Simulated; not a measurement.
# SiGe3O8: the cell at several levels of theory, part 3 of 3

The system is SiGe3O8 (tetragonal host), a generated structure that needn't be the ground state.

Plane waves. Earlier steps stand in the parts before.

## 4. PBEsol: cell and atoms

The cell of step 2 is the starting point.

File input.yaml:

```yaml
crystal:
  lattice:
    - [3.5827640602, 0.0, 0.0]
    - [0.0, 5.7332093564, 0.0]
    - [0.0, 0.0, 6.8489424215]
  atoms:
    - { symbol: Ge, position: [0.5, 0.0, 0.5686740056] }
    - { symbol: Ge, position: [0.0, 0.7468458684, -0.0866511463] }
    - { symbol: O, position: [0.5, 0.7290826238, 0.444582537] }
    - { symbol: O, position: [0.0, 0.0, 0.0641003109] }
    - { symbol: O, position: [0.0, 0.0, 0.6759815539] }
    - { symbol: O, position: [0.5, 0.7345479356, 0.8152724042] }
    - { symbol: Si, position: [0.5, 0.5, 0.6010958172] }
    - { symbol: Ge, position: [0.0, 0.2531541316, -0.0866511463] }
    - { symbol: O, position: [0.5, 0.2709173762, 0.444582537] }
    - { symbol: O, position: [0.0, 0.5, 0.0704313517] }
    - { symbol: O, position: [0.0, 0.5, 0.673309371] }
    - { symbol: O, position: [0.5, 0.2654520644, 0.8152724042] }
kpoints:
  mp_grid: { grid: [6, 4, 4] }
hamiltonian:
  xc: pbesol
scf:
  occupations: { method: fermi_dirac, width: 0.02 }
relax:
  f_tol: 0.005
  cell: {}
output:
  write_density: true
  write_potential: true
  elf: true
  volumetric_format: npy
```

What it wrote:

```text
Engine: dft, x86_64-unknown-linux-gnu
Pseudopotentials: kind: paw
Pseudopotential: Ge, paw, valence charge 14, recommended cutoff 420 eV (normal), Ge.paw
Pseudopotential: O, paw, valence charge 6, recommended cutoff 420 eV (normal), O.paw
Pseudopotential: Si, paw, valence charge 4, recommended cutoff 420 eV (normal), Si.paw
Functional definition: PBEsol
  exchange = pbesol_x
  correlation = pbesol_c
Crystal: 12 atoms, lattice volume = 140.682 Å³
Basis set: ecut = 420 eV, 2735 PW (Γ), exchange–correlation on 48×80×96 points (8 copies of the dense FFT grid, shifted against one another)
Bands: 59, of which v1, the nominal top of the filled ones, is band 47 counted from 1 (46 counted from 0)
Symmetry: 4 space group operations
Space group: Pmm2 (ITA 25), of the structure as read, at distance tolerance 5.2e-5 Å
k-points: 36 of 96 (time reversal used)
Non-local potential: Ge, projectors of the file, l = 0: 2, l = 1: 2, l = 2: 3, l = 3: 1
Non-local potential: O, projectors of the file, l = 0: 2, l = 1: 2, l = 2: 1
Non-local potential: Si, projectors of the file, l = 0: 2, l = 1: 2, l = 2: 2
PAW form: soft (Blöchl's): semilocal exchange-correlation on the pseudo side does not see the compensation charge
PAW frozen core: Ge, regenerated for the run's functional, and the local potential with it (the file was generated under x = pbe(κ = 0.804, μ = 0.2195149727645171), c = pbe(β = 0.06672455060314922))
PAW frozen core: O, regenerated for the run's functional, and the local potential with it (the file was generated under x = pbe(κ = 0.804, μ = 0.2195149727645171), c = pbe(β = 0.06672455060314922))
PAW frozen core: Si, regenerated for the run's functional, and the local potential with it (the file was generated under x = pbe(κ = 0.804, μ = 0.2195149727645171), c = pbe(β = 0.06672455060314922))
PAW one-centre angular grid: Ge, 590 points (default); XC on 64 Gauss nodes
PAW one-centre angular grid: O, 110 points (default); XC on 64 Gauss nodes
PAW one-centre angular grid: Si, 110 points (default); XC on 64 Gauss nodes
Initial density: superposition of atomic densities (neutral atoms: chi_scale 0, normalization atom), corrected by the library's trained network
Initial wavefunctions: pseudopotential atomic-orbital guess
Functional: x = pbesol(κ = 0.804, μ = 0.12345679012345678), c = pbesol(β = 0.046)
SCF iter   1: F=—  HF=-17869.944286 eV  |F-HF|=—  |Δ(HF+E_count)|=         —  Δρ=1.37e-2  dr2=1.92e-1  ethr=1.77e-3  ⟨swp⟩=7.6  Hψ=8944  notcnv=0  defer=20
preconditioner: auto → Resta (q_TF=auto, 2.551 Å⁻¹)  ε∞=3.2  [insulator: Δε(μ)=2.863 eV  Ē_g=20.467 eV  σ=0.020 eV  W_gap=1.00  n_scr=42 (ndim 8)  ℏωp=30.4 eV  f_vac=0.187  D(μ)=0.00/eV (n_scr^D=0)  ε∞_Penn≈3.2]
SCF iter   2: F=—  HF=-17869.886047 eV  |F-HF|=—  |Δ(HF+E_count)|=   5.82e-2  Δρ=2.08e-3  dr2=2.74e-3  ethr=2.04e-4  ⟨swp⟩=2.1  Hψ=3527  notcnv=0  defer=189
SCF iter   3: F=—  HF=-17869.886404 eV  |F-HF|=—  |Δ(HF+E_count)|=   3.57e-4  Δρ=9.94e-4  dr2=8.81e-4  ethr=2.91e-6  ⟨swp⟩=2.0  Hψ=3853  notcnv=0  defer=189
SCF iter   4: F=—  HF=-17869.886691 eV  |F-HF|=—  |Δ(HF+E_count)|=   2.87e-4  Δρ=5.33e-4  dr2=2.66e-4  ethr=9.37e-7  ⟨swp⟩=3.0  Hψ=3825  notcnv=0  defer=189
SCF iter   5: F=—  HF=-17869.886430 eV  |F-HF|=—  |Δ(HF+E_count)|=   2.62e-4  Δρ=1.17e-4  dr2=2.12e-5  ethr=2.83e-7  ⟨swp⟩=2.7  Hψ=3824  notcnv=0  defer=189
SCF iter   6: F=—  HF=-17869.886601 eV  |F-HF|=—  |Δ(HF+E_count)|=   1.72e-4  Δρ=5.19e-5  dr2=3.94e-6  ethr=2.25e-8  ⟨swp⟩=2.0  Hψ=3616  notcnv=0  defer=189
SCF iter   7: F=—  HF=-17869.886605 eV  |F-HF|=—  |Δ(HF+E_count)|=   3.58e-6  Δρ=1.63e-5  dr2=4.06e-7  ethr=4.19e-9  ⟨swp⟩=2.0  Hψ=2737  notcnv=0  defer=189
SCF iter   8: F=—  HF=-17869.886605 eV  |F-HF|=—  |Δ(HF+E_count)|=   4.10e-7  Δρ=1.10e-5  dr2=1.61e-7  ethr=1.06e-10  ⟨swp⟩=11.6  Hψ=18048  notcnv=0
SCF iter   9: F=-17869.886605 eV  HF=-17869.886605 eV  |F-HF|=1.19e-8  |Δ(HF+E_count)|=   2.81e-8  Δρ=2.43e-6  dr2=9.01e-9  ethr=1.06e-10  ⟨swp⟩=11.8  Hψ=19239  notcnv=0
SCF 1 converged in 9 iterations: F = -17869.886605 eV  dr2 = 9.01e-9
relax step   1: F+E_penalty+E_count = -17869.88660533 eV  Δ(F+E_penalty+E_count) = +0.000e0 eV  max|allowed force component| = 3.521e-1 eV/Å  Δτ_max = 0.0000 Å  P = -4.962 GPa  Ω = 140.682 Å³  (9 SCF iters, dr2 threshold 1.00e-7 eV, accepted)
[... from here on, the SCF cycles and remarks between the steps are left out ...]
relax step   2: F+E_penalty+E_count = -17869.95724715 eV  Δ(F+E_penalty+E_count) = -7.064e-2 eV  max|allowed force component| = 2.159e-1 eV/Å  Δτ_max = 0.0314 Å  P = -2.146 GPa  Ω = 136.734 Å³  energy of the carried Pulay correction = +1.830e-2 eV  (7 SCF iters, dr2 threshold 1.20e-6 eV, accepted)
relax step   3: F+E_penalty+E_count = -17869.98381341 eV  Δ(F+E_penalty+E_count) = -2.657e-2 eV  max|allowed force component| = 3.912e-2 eV/Å  Δτ_max = 0.0237 Å  P = +0.206 GPa  Ω = 133.656 Å³  energy of the carried Pulay correction = +3.294e-2 eV  (7 SCF iters, dr2 threshold 1.20e-6 eV, accepted)
relax step   4: F+E_penalty+E_count = -17869.98405899 eV  Δ(F+E_penalty+E_count) = -2.456e-4 eV  max|allowed force component| = 7.504e-3 eV/Å  Δτ_max = 0.0024 Å  P = +0.049 GPa  Ω = 133.668 Å³  energy of the carried Pulay correction = +3.288e-2 eV  (5 SCF iters, dr2 threshold 5.05e-7 eV, accepted)
relax step   5: F+E_penalty+E_count = -17869.98537466 eV  Δ(F+E_penalty+E_count) = -1.316e-3 eV  max|allowed force component| = 1.296e-2 eV/Å  Δτ_max = 0.0051 Å  P = +0.013 GPa  Ω = 133.408 Å³  energy of the carried Pulay correction = +3.414e-2 eV  (6 SCF iters, dr2 threshold 3.34e-8 eV, accepted)
relax step   6: F+E_penalty+E_count = -17869.98587457 eV  Δ(F+E_penalty+E_count) = -4.999e-4 eV  max|allowed force component| = 2.474e-3 eV/Å  Δτ_max = 0.0020 Å  P = -0.010 GPa  Ω = 133.312 Å³  energy of the carried Pulay correction = +3.460e-2 eV  (6 SCF iters, dr2 threshold 2.05e-8 eV, accepted)
relax step   7: F+E_penalty+E_count = -17869.96066304 eV  Δ(F+E_penalty+E_count) = +2.521e-2 eV  max|allowed force component| = 2.403e-3 eV/Å  Δτ_max = 0.0000 Å  P = -0.348 GPa  Ω = 133.312 Å³  stress off target by 4.60e-1 GPa  SCF on the basis re-selected at this cell (its energy is not comparable with the rows above)  (7 SCF iters)
relax step   8: F+E_penalty+E_count = -17869.98713545 eV  Δ(F+E_penalty+E_count) = -2.647e-2 eV  max|allowed force component| = 3.963e-2 eV/Å  Δτ_max = 0.0855 Å  P = +0.513 GPa  Ω = 128.178 Å³  energy of the carried Pulay correction = +2.371e-2 eV  (8 SCF iters, dr2 threshold 5.29e-7 eV, accepted)
relax step   9: F+E_penalty+E_count = -17869.98409090 eV  Δ(F+E_penalty+E_count) = +3.045e-3 eV  max|allowed force component| = 2.668e-2 eV/Å  Δτ_max = 0.0183 Å  P = +0.015 GPa  Ω = 129.366 Å³  energy of the carried Pulay correction = +1.857e-2 eV  (6 SCF iters, dr2 threshold 1.20e-6 eV, accepted)
relax step  10: F+E_penalty+E_count = -17869.98343850 eV  Δ(F+E_penalty+E_count) = +6.524e-4 eV  max|allowed force component| = 4.135e-2 eV/Å  Δτ_max = 0.0042 Å  P = +0.002 GPa  Ω = 129.517 Å³  energy of the carried Pulay correction = +1.796e-2 eV  (6 SCF iters, dr2 threshold 4.48e-8 eV, rejected (line search))
relax step  11: F+E_penalty+E_count = -17869.98387641 eV  Δ(F+E_penalty+E_count) = +2.145e-4 eV  max|allowed force component| = 9.926e-3 eV/Å  Δτ_max = 0.0024 Å  P = +0.011 GPa  Ω = 129.455 Å³  energy of the carried Pulay correction = +1.820e-2 eV  (10 SCF iters, accepted)
relax step  12: F+E_penalty+E_count = -17869.98306642 eV  Δ(F+E_penalty+E_count) = +8.100e-4 eV  max|allowed force component| = 8.225e-3 eV/Å  Δτ_max = 0.0037 Å  P = +0.029 GPa  Ω = 129.646 Å³  energy of the carried Pulay correction = +1.735e-2 eV  (7 SCF iters, dr2 threshold 6.16e-9 eV, accepted)
relax step  13: F+E_penalty+E_count = -17869.98271621 eV  Δ(F+E_penalty+E_count) = +3.502e-4 eV  max|allowed force component| = 2.286e-3 eV/Å  Δτ_max = 0.0011 Å  P = +0.006 GPa  Ω = 129.724 Å³  energy of the carried Pulay correction = +1.699e-2 eV  (6 SCF iters, dr2 threshold 4.23e-9 eV, accepted)
relax step  14: F+E_penalty+E_count = -17869.96887168 eV  Δ(F+E_penalty+E_count) = +1.384e-2 eV  max|allowed force component| = 2.742e-3 eV/Å  Δτ_max = 0.0000 Å  P = -0.095 GPa  Ω = 129.724 Å³  stress off target by 2.56e-1 GPa  SCF on the basis re-selected at this cell (its energy is not comparable with the rows above)  (7 SCF iters)
relax step  15: F+E_penalty+E_count = -17869.97815997 eV  Δ(F+E_penalty+E_count) = -9.288e-3 eV  max|allowed force component| = 3.985e-2 eV/Å  Δτ_max = 0.0307 Å  P = +0.075 GPa  Ω = 128.038 Å³  energy of the carried Pulay correction = +8.251e-3 eV  (8 SCF iters, dr2 threshold 1.64e-7 eV, accepted)
relax step  16: F+E_penalty+E_count = -17869.97793430 eV  Δ(F+E_penalty+E_count) = +2.257e-4 eV  max|allowed force component| = 3.177e-2 eV/Å  Δτ_max = 0.0029 Å  P = -0.135 GPa  Ω = 128.089 Å³  energy of the carried Pulay correction = +8.051e-3 eV  (6 SCF iters, dr2 threshold 9.93e-8 eV, rejected (line search))
relax step  17: F+E_penalty+E_count = -17869.97807449 eV  Δ(F+E_penalty+E_count) = +8.548e-5 eV  max|allowed force component| = 1.765e-2 eV/Å  Δτ_max = 0.0014 Å  P = +0.021 GPa  Ω = 128.079 Å³  energy of the carried Pulay correction = +8.065e-3 eV  (9 SCF iters, accepted)
relax step  18: F+E_penalty+E_count = -17869.97745412 eV  Δ(F+E_penalty+E_count) = +6.204e-4 eV  max|allowed force component| = 2.876e-2 eV/Å  Δτ_max = 0.0040 Å  P = +0.043 GPa  Ω = 128.204 Å³  energy of the carried Pulay correction = +7.458e-3 eV  (6 SCF iters, dr2 threshold 1.95e-8 eV, rejected (line search))
relax step  19: F+E_penalty+E_count = -17869.97780668 eV  Δ(F+E_penalty+E_count) = +2.678e-4 eV  max|allowed force component| = 3.136e-3 eV/Å  Δτ_max = 0.0013 Å  P = -0.007 GPa  Ω = 128.144 Å³  energy of the carried Pulay correction = +7.761e-3 eV  (9 SCF iters, accepted)
relax step  20: F+E_penalty+E_count = -17869.97058052 eV  Δ(F+E_penalty+E_count) = +7.226e-3 eV  max|allowed force component| = 2.243e-3 eV/Å  Δτ_max = 0.0000 Å  P = -0.038 GPa  Ω = 128.144 Å³  stress off target by 1.02e-1 GPa  SCF on the basis re-selected at this cell (its energy is not comparable with the rows above)  (6 SCF iters)
relax step  21: F+E_penalty+E_count = -17869.97306038 eV  Δ(F+E_penalty+E_count) = -2.480e-3 eV  max|allowed force component| = 8.989e-3 eV/Å  Δτ_max = 0.0086 Å  P = -0.011 GPa  Ω = 127.681 Å³  energy of the carried Pulay correction = +2.347e-3 eV  (7 SCF iters, dr2 threshold 2.60e-8 eV, accepted)
relax step  22: F+E_penalty+E_count = -17869.97299851 eV  Δ(F+E_penalty+E_count) = +6.187e-5 eV  max|allowed force component| = 2.734e-3 eV/Å  Δτ_max = 0.0006 Å  P = -0.006 GPa  Ω = 127.696 Å³  energy of the carried Pulay correction = +2.279e-3 eV  (6 SCF iters, dr2 threshold 5.05e-9 eV, accepted)
relax step  23: F+E_penalty+E_count = -17869.97046405 eV  Δ(F+E_penalty+E_count) = +2.534e-3 eV  max|allowed force component| = 2.737e-3 eV/Å  Δτ_max = 0.0000 Å  P = -0.013 GPa  Ω = 127.696 Å³  stress off target by 3.76e-2 GPa  SCF on the basis re-selected at this cell (its energy is not comparable with the rows above)  (5 SCF iters)
basis re-selected at this cell: Δ(F+E_penalty+E_count) = +2.534e-3 eV, ΔP = -0.007 GPa vs the last step (what re-selecting the basis moved, of the pressure what is left beyond the Pulay correction that the steps carried, after the strain that the cell walked since its last selection, with what the two solves' SCF thresholds leave and, on support functions, any second-order correction that the steps lacked; it is no measure of the basis error at this ecutwfc). This SCF's stress stands 3.76e-2 GPa from its target on what of the cell is left free (relax.cell.stress_tol is 5.00e-2 GPa) and its largest allowed force component is 2.74e-3 eV/Å (relax.f_tol is 5.00e-3 eV/Å): within both
SCF converged after 5 iterations
Free energy (F): -17869.970464 eV
Harris-Foulkes:  -17869.970464 eV  (|F-HF|=7.28e-12)
Internal energy: -17869.970464 eV  (E = F + TS)
E sigma→0 (E₀):  -17869.970464 eV
Fermi energy:    8.270431 eV
--- Per-component energies (eV) ---
  E_band       = -518.784133
  E_kinetic    = 1790.806558
  E_local      = -11380.119686  (includes V_loc(G=0)·N_el)
  E_nonlocal   = 1689.225935
  E_hartree    = 4816.071115
  E_xc         = -862.236411
  E_vxc        = -990.044168  (∫ρ·V_xc dr)
  E_paw        = -7675.597744  (= ΣΔE_a)
  E_vpaw       = -1260.815389  (= ΣTr[D̂ρ^β])
  E_aug_tail   = 0.020434  (compensation charges beyond the density's cutoff)
  E_ewald      = -6251.208338
  E_core_change = 3.067673  (= ΣΔE_core)
  E_smearing   = -0.000000  (= −TS)
  E_closure    = 0.000000  (closes the sum)
  Σ components = -17869.970464   (vs F -17869.970464, Δ=0.00e0)
--- Forces (eV/Å), atoms counted from 1 ---
  atom   1  Ge    -0.00000000    -0.00000000     0.00273651
  atom   2  Ge    -0.00000000     0.00213729     0.00119980
  atom   3  O      0.00000000    -0.00056492     0.00006102
  atom   4  O     -0.00000000    -0.00000000    -0.00086779
  atom   5  O      0.00000000     0.00000000    -0.00154112
  atom   6  O      0.00000000    -0.00094115    -0.00006231
  atom   7  Si    -0.00000000     0.00000000    -0.00082511
  atom   8  Ge    -0.00000000    -0.00213729     0.00119980
  atom   9  O      0.00000000     0.00056492     0.00006102
  atom  10  O     -0.00000000    -0.00000000     0.00019232
  atom  11  O      0.00000000     0.00000000    -0.00209456
  atom  12  O      0.00000000     0.00094115    -0.00006231
  max |Σ_I F_I| component: 2.75e-6 eV/Å
--- Stress (GPa, compression-positive) ---
       -0.000986      -0.000000       0.000000
       -0.000000      -0.000045      -0.000000
        0.000000      -0.000000      -0.037561
  P = ⅓ Tr σ = -0.0129 GPa (-0.129 kbar)
--- Band table (eV; the first three rows and the last of 36) ---
  k-point 0: bands = ["-17.1847", "-17.1174", "-17.0834", "-17.0757", "-16.9853", "-16.9703", "-16.9338", "-16.8159", "-16.8108", "-16.8026", "-16.7944", "-16.7791", "-16.7207", "-16.6600", "-16.6593", "-13.8894", "-11.5049", "-11.4221", "-11.2304", "-10.2886", "-9.8678", "-9.5827", "-9.4281", "-0.8282", "-0.7451", "-0.5296", "0.4320", "1.1295", "1.4791", "1.7948", "1.8610", "2.7334", "2.8197", "2.9582", "3.9424", "4.0645", "4.1371", "4.3728", "5.0992", "5.6588", "5.6872", "5.8663", "6.2180", "6.2242", "6.3784", "6.5190", "6.5298", "9.7509", "10.8335", "11.3413", "12.8949", "13.6321", "15.3854", "16.7347", "16.8701", "17.0491", "17.1358", "18.2287", "18.7575"]
[... 3 lines left out ...]
--- Relaxed structure (19 steps of the walk, 16 accepted, 4 SCFs on fresh bases) ---
  F+E_penalty+E_count = -17869.97046405 eV   max|allowed force component| = 2.737e-3 eV/Å   (the final SCF, on the basis selected at the relaxed cell)
  cell:  # Å, volume = 127.6959 Å³
    - [3.555876045159717, -1.4577321797487104e-32, -5.101485659566125e-17]
    - [-2.332691640206454e-32, 5.686887736398811, -2.2092898640180583e-32]
    - [-9.752186010408373e-17, -2.639237141091338e-32, 6.314743314411138]
  atoms:
    - { symbol: Ge, position: [0.5, 3.675069800029241e-21, 0.5562280495435962] }
    - { symbol: Ge, position: [3.575968026240637e-18, 0.7471095432870124, -0.07541837719089207] }
    - { symbol: O, position: [0.5, 0.7297033767806622, 0.42204370215067427] }
    - { symbol: O, position: [7.525876481500208e-18, 3.6750698000292406e-21, 0.08774046434657021] }
    - { symbol: O, position: [-1.2839717921932484e-18, 3.675069800029241e-21, 0.6719483638439144] }
    - { symbol: O, position: [0.5, 0.7352126392436636, 0.8197243907566238] }
    - { symbol: Si, position: [0.5, 0.5, 0.5907210812486102] }
    - { symbol: Ge, position: [3.575968026240637e-18, 0.2528904567129875, -0.07541837719089207] }
    - { symbol: O, position: [0.5, 0.2702966232193378, 0.42204370215067427] }
    - { symbol: O, position: [7.08430440219423e-18, 0.5, 0.09268444654440279] }
    - { symbol: O, position: [-1.6971976066706415e-18, 0.5, 0.6679781631400953] }
    - { symbol: O, position: [0.5, 0.2647873607563365, 0.8197243907566238] }
```

It took 78 s on 1 × NVIDIA H100 80GB HBM3 with 2 threads of AMD EPYC 7R13 (Zen 3), shared host; peak host memory 1.4 GiB.

Step by step:

```tsv
step	energy change (meV/atom)	largest force (eV/Å)	pressure (GPa)	volume (Å³/atom)
1	0.0	0.3521	-4.96	11.724
2	-5.9	0.2159	-2.15	11.395
3	-8.1	0.0391	0.21	11.138
4	-8.1	0.0075	0.05	11.139
5	-8.2	0.0130	0.01	11.117
6	-8.3	0.0025	-0.01	11.109
7	-6.2	0.0024	-0.35	11.109
8	-8.4	0.0396	0.51	10.682
9	-8.1	0.0267	0.01	10.781
10*	-8.1	0.0413	0.00	10.793
11	-8.1	0.0099	0.01	10.788
12	-8.0	0.0082	0.03	10.804
13	-8.0	0.0023	0.01	10.810
14	-6.9	0.0027	-0.10	10.810
15	-7.6	0.0399	0.07	10.670
16*	-7.6	0.0318	-0.14	10.674
17	-7.6	0.0177	0.02	10.673
18*	-7.6	0.0288	0.04	10.684
19	-7.6	0.0031	-0.01	10.679
20	-7.0	0.0022	-0.04	10.679
21	-7.2	0.0090	-0.01	10.640
22	-7.2	0.0027	-0.01	10.641
23	-7.0	0.0027	-0.01	10.641
```

A star marks a trial step that the optimiser took back.

Steps 7, 14, 20, 23 solve the same cell on a plane-wave basis chosen anew, so the energy can jump there without a move.

The table lists every geometry solved, with passes on a fresh basis, whose energies don't compare exactly with the rows above.

```
                       before   after   change
                a (Å)   3.583   3.556  -0.75 %
                b (Å)   5.733   5.687  -0.81 %
                c (Å)   6.849   6.315  -7.80 %
     volume (Å³/atom)  11.724  10.641  -9.23 %
shortest distance (Å)   1.695   1.686  -0.58 %
          space group    Pmm2    Pmm2     same
```

Density in a lattice plane of the grid's cell (edges 5.69 and 6.31 Å, at 0.500 of the third edge), which holds Ge and O and Si.

Ten even steps from '0' (0.00 e/Å³) to '9' (50.76 e/Å³):
```
0000000000000000000000
0000000000000000000000
0000011000000000110000
0000011100000001110000
0000000000000000000000
0000000000000000000000
0000000000000000000000
5200000000000000000002
9400000000000000000004
2100000000000000000001
0000011100000001110000
0000011100000001110000
0000000000000000000000
0000000000000000000000
0000000000000000000000
0000000000000000000000
0000000000000000000000
0000000000000000000000
0000000000000000000000
0000000000000000000000
```
Columns run along the first of these edges and rows up along the second, over one cell in 22 and 20 even steps from the bottom left corner. Atoms in the plane (fractional): Ge at (0.00, 0.56), O at (0.73, 0.42), O at (0.74, 0.82), Si at (0.50, 0.59), O at (0.27, 0.42), O at (0.26, 0.82).

ELF in the same plane.

Ten even steps from ' ' (0.00) to '@' (0.85):
```
    ..--**##%%##**::      ::**##%%##**--..  
    --##%%@@@@@@%%**..  ..**%%@@@@@@%%##--  
  ..++@@@@**++##@@##--  --##@@##++**@@@@++..
  ..**@@@@**==##@@%%--..--%%@@##==**@@@@**..
....==%%@@@@@@@@@@%%==::==%%@@@@@@@@@@%%==..
::::::==**##%%%%%%##==::==##%%%%%%##**==::::
....::::::::::--==--......--==--::::::::::..
    ..::::::::----::..--..::----::::::::..  
::  ..--++**##%%%%**::..::**%%%%##**++--..  
    ::**%%%%%%@@@@@@++..++@@@@@@%%%%%%**::  
::::==##%%++--**@@@@++::++@@@@**--++%%##==::
::::++%%%%**==##%%##--..--##%%##==**%%%%++::
....==##@@@@@@@@@@**::  ::**@@@@@@@@@@##==..
    ::++%%@@@@@@%%==..  ..==%%@@@@@@%%++::  
      ..==**##**--..      ..--**##**==..    
          ......              ......        
                                            
                                            
                                            
        ::--==--..          ..--==--::      
```
Columns run along the first of these edges and rows up along the second, over one cell in 22 and 20 even steps from the bottom left corner. Atoms in the plane (fractional): Ge at (0.00, 0.56), O at (0.73, 0.42), O at (0.74, 0.82), Si at (0.50, 0.59), O at (0.27, 0.42), O at (0.26, 0.82).

Both are smooth fields of the valence electrons: close to the nuclei they are not physical.

Maxima of ELF outside the ion cores: 0.88 beside O, off the lines to its neighbours, 0.7 Å from O; 0.86 on the O–Si line, 0.6 Å from O; 0.86 in the shell around O, 0.6 Å from O.

## 5. Results

The summary covers parts 1 to 3.

```
 level  a (Å)  b (Å)  c (Å)  volume (Å³/atom)  space group  SCF geometries
   PBE  3.583  5.733  6.849            11.724         Pmm2              66
r2SCAN  3.468  5.741  6.195            10.276         Pmm2              16
PBEsol  3.556  5.687  6.315            10.641         Pmm2              23
```

**Reading.** The first relaxation changed the volume by +78.8 % from the start. The volume runs from r2SCAN (least) to PBE (most), a spread of 14.1 %, or 4.5 % in length if all axes shared it alike. The meshes differ: PBE 8×4×6, r2SCAN 6×4×4, PBEsol 6×4×4.
